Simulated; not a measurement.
# Hf2Mo: a trial structure relaxed

Aim: relax Hf2Mo from this start, cubic Laves (C15) type (Fd-3m, No. 227), and see where it ends.

Computed with an electronic-structure code (DFT r2SCAN, scalar-relativistic, plane waves, PAW, unless a step's input says otherwise).

### Step 1. Starting point

Symmetry: Fd-3m, No. 227, cubic system. Conventional cell: a = 7.575 Å, b = 7.575 Å, c = 7.575 Å, α = 90.00°, β = 90.00°, γ = 90.00°. Around Hf (site symmetry -3m) lie 6 Hf at 2.68 Å. Around Mo (site symmetry -43m) lie 12 Hf at 3.14 Å and 4 Mo at 3.28 Å.

Structure file:

```cif
data_structure
_symmetry_space_group_name_H-M 'Fd-3m:1'
_symmetry_Int_Tables_number 227
_cell_length_a 7.5747
_cell_length_b 7.5747
_cell_length_c 7.5747
_cell_angle_alpha 90.000
_cell_angle_beta 90.000
_cell_angle_gamma 90.000
_cell_volume 434.60
loop_
_atom_site_label
_atom_site_type_symbol
_atom_site_symmetry_multiplicity
_atom_site_Wyckoff_symbol
_atom_site_fract_x
_atom_site_fract_y
_atom_site_fract_z
_atom_site_occupancy
Hf1 Hf 16 c 0.12500 0.12500 0.12500 1
Mo1 Mo 8 b 0.00000 0.00000 0.50000 1
```

### Step 2. Quick check of gap, pressure and forces

Input file input.yaml:

```yaml
crystal:
  lattice:
    - [0.0, 3.7873325637, 3.7873325637]
    - [3.7873325637, 0.0, 3.7873325637]
    - [3.7873325637, 3.7873325637, 0.0]
  atoms:
    - { symbol: Hf, position: [0.625, 0.625, 0.625] }
    - { symbol: Hf, position: [0.125, 0.625, 0.625] }
    - { symbol: Hf, position: [0.625, 0.625, 0.125] }
    - { symbol: Hf, position: [0.625, 0.125, 0.625] }
    - { symbol: Mo, position: [0.0, 0.0, 0.0] }
    - { symbol: Mo, position: [0.25, 0.25, 0.25] }
basis:
  ecutwfc: 500
kpoints:
  mp_grid: { grid: [4, 4, 4] }
hamiltonian:
  xc: r2scan
scf:
  occupations: { method: gaussian, width: 0.1 }
  lower_state_search: "off"
output:
  forces: true
  stress: true
  eigenvalues: true
```

The run is started by

```
$ dft run input.yaml --threads 1 --pin off --max-ram 2560MiB --backend cpu --events-out ev --progress --plain --runs-dir out
```

Output, cut to the lines that bear on the results:

```text
Warning: RAYON_NUM_THREADS=1 ignored (pool sized by the plan → 1); use --threads N
[...]
Pseudopotentials: kind: paw
Pseudopotential: Hf, paw, valence charge 26, recommended cutoff 500 eV (meta_gga), Hf.paw
Pseudopotential: Mo, paw, valence charge 14, recommended cutoff 500 eV (meta_gga), Mo.paw
Functional definition: r2SCAN
[...]
Crystal: 6 atoms, lattice volume = 108.650 Å³
Basis set: ecut = 500 eV, 2733 PW (Γ), exchange–correlation on 160×160×160 points (64 copies of the dense FFT grid, shifted against one another)
Bands: 80, of which v1, the nominal top of the filled ones, is band 66 counted from 1 (65 counted from 0)
Symmetry: 48 space group operations
[...]
SCF converged after 9 iterations
Free energy (F): -72862.474637 eV
[...]
E sigma→0 (E₀):  -72862.452805 eV
Entropy (-TS):   -0.043663 eV (-7.277 meV/atom)
Fermi energy:    21.742677 eV
[...]
--- Forces (eV/Å), atoms counted from 1 ---
  atom   1  Hf     0.00000000    -0.00000000    -0.00000000
  atom   2  Hf     0.00000000    -0.00000000     0.00000000
  atom   3  Hf     0.00000000    -0.00000000     0.00000000
  atom   4  Hf     0.00000000    -0.00000000     0.00000000
  atom   5  Mo     0.00000000     0.00000000    -0.00000000
  atom   6  Mo     0.00000000    -0.00000000     0.00000000
[...]
--- Stress (GPa, compression-positive) ---
       15.389923      -0.000000      -0.000000
       -0.000000      15.389923       0.000000
        0.000000       0.000000      15.389923
  P = ⅓ Tr σ = 15.3899 GPa (153.899 kbar)
--- Band table (eV; the first three rows and the last of 8) ---
[...]
```

It took 12 s on 1 thread of Intel Xeon Platinum 8488C (Sapphire Rapids), shared host; peak memory 0.73 GiB.

The probe gives pressure 15.4 GPa, largest force 0.00 eV/Å, gap on this mesh none (metal). Stress or forces are large, so a loose relaxation on a coarse mesh comes first.

(Part 1 of 3 ends here.)
